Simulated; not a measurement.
# Hf2SnTe6: properties of a relaxed candidate, part 2 of 4

Aim: for this structure of Hf2SnTe6, see whether it has a gap, which orbitals make up the states near it and how charge is shared, tighten the relaxation and test it by its phonons.

DFT PBE, scalar-relativistic, plane waves, PAW. Earlier steps stand in the parts before.

## Step 3: A run with other settings

Contents of input.yaml:

```yaml
crystal:
  lattice:
    - [7.0673309021, 2.89e-08, 0.0]
    - [-3.5336654761, 6.1204880837, 0.0]
    - [0.0, 0.0, 6.9377211]
  atoms:
    - { symbol: Hf, position: [0.6666666667, 0.3333333333, 0.0] }
    - { symbol: Hf, position: [0.3333333333, 0.6666666667, 0.0] }
    - { symbol: Sn, position: [0.0, 0.0, 0.0] }
    - { symbol: Te, position: [0.647434, 0.647434, 0.255566] }
    - { symbol: Te, position: [0.352566, 0.0, 0.255566] }
    - { symbol: Te, position: [0.0, 0.352566, 0.255566] }
    - { symbol: Te, position: [0.0, 0.647434, 0.744434] }
    - { symbol: Te, position: [0.647434, 0.0, 0.744434] }
    - { symbol: Te, position: [0.352566, 0.352566, 0.744434] }
basis:
  ecutwfc: 420
kpoints:
  mp_grid: { grid: [6, 6, 6] }
hamiltonian:
  xc: pbe
scf:
  occupations: { method: methfessel_paxton, width: 5.0 }
  max_iter: 75
output:
  forces: true
  eigenvalues: true
  stress: true
```

On the command line:

```bash
$ dft run input.yaml --threads 4 --pin off --max-ram 8192MiB --backend cpu --events-out ev --progress --plain --runs-dir out
```

Standard output (excerpt; [...] marks lines left out):

```text
Warning: RAYON_NUM_THREADS=4 ignored (pool sized by the plan → 4); use --threads N
band count auto-derived: 213 (N_el = 162.0; filled up to band 81; 98 by the electrons, moments and atoms)
[...]
Pseudopotentials: kind: paw
Pseudopotential: Hf, paw, valence charge 26, recommended cutoff 420 eV (normal), Hf.paw
Pseudopotential: Sn, paw, valence charge 14, recommended cutoff 420 eV (normal), Sn.paw
[...]
  atom   5  Te     0.09435616     0.00000000     0.54595265
  atom   6  Te    -0.04717808     0.08171483     0.54595265
  atom   7  Te     0.04717808    -0.08171483    -0.54595265
  atom   8  Te    -0.09435616    -0.00000000    -0.54595265
[...]
--- Stress (GPa, compression-positive) ---
        2.122149       0.000000       0.000000
        0.000000       2.122149       0.000000
        0.000000       0.000000       2.002142
  P = ⅓ Tr σ = 2.0821 GPa (20.821 kbar)
--- Band table (eV; the first three rows and the last of 34) ---
[...]
```

Run time: 17 s. Hardware: 4 threads of Intel Xeon 6975P-C (Granite Rapids), shared host; peak memory 2.3 GiB.

## Step 4: A look at that input

The program finished normally. Convergence says nothing about whether the input makes sense.

The suspect setting: scf.occupations.method is methfessel_paxton; scf.occupations.width is 5.0. Occupations are smeared over electronvolts, wider than many features of the bands.

The way back: set scf.occupations.method to gaussian and scf.occupations.width to 0.1.

| run | ending | energy change | pressure (GPa) | gap (eV) | force (eV/Å) | cycles | time |
| --- | --- | --- | --- | --- | --- | --- | --- |
| step 2 | converged | 0 | 0.0 | 0.00 | 0.00 | 7 | 46 s |
| altered | converged | +239.2 meV/atom (σ→0) | 2.1 | 0.00 | 0.55 | 8 | 17 s |

Changing the smearing moves the energy by +239.2 meV/atom (σ→0 values), and the pressure goes from 0.0 to 2.1 GPa and the largest force goes from 0.00 to 0.55 eV/Å.

[end of part 2 of 4]
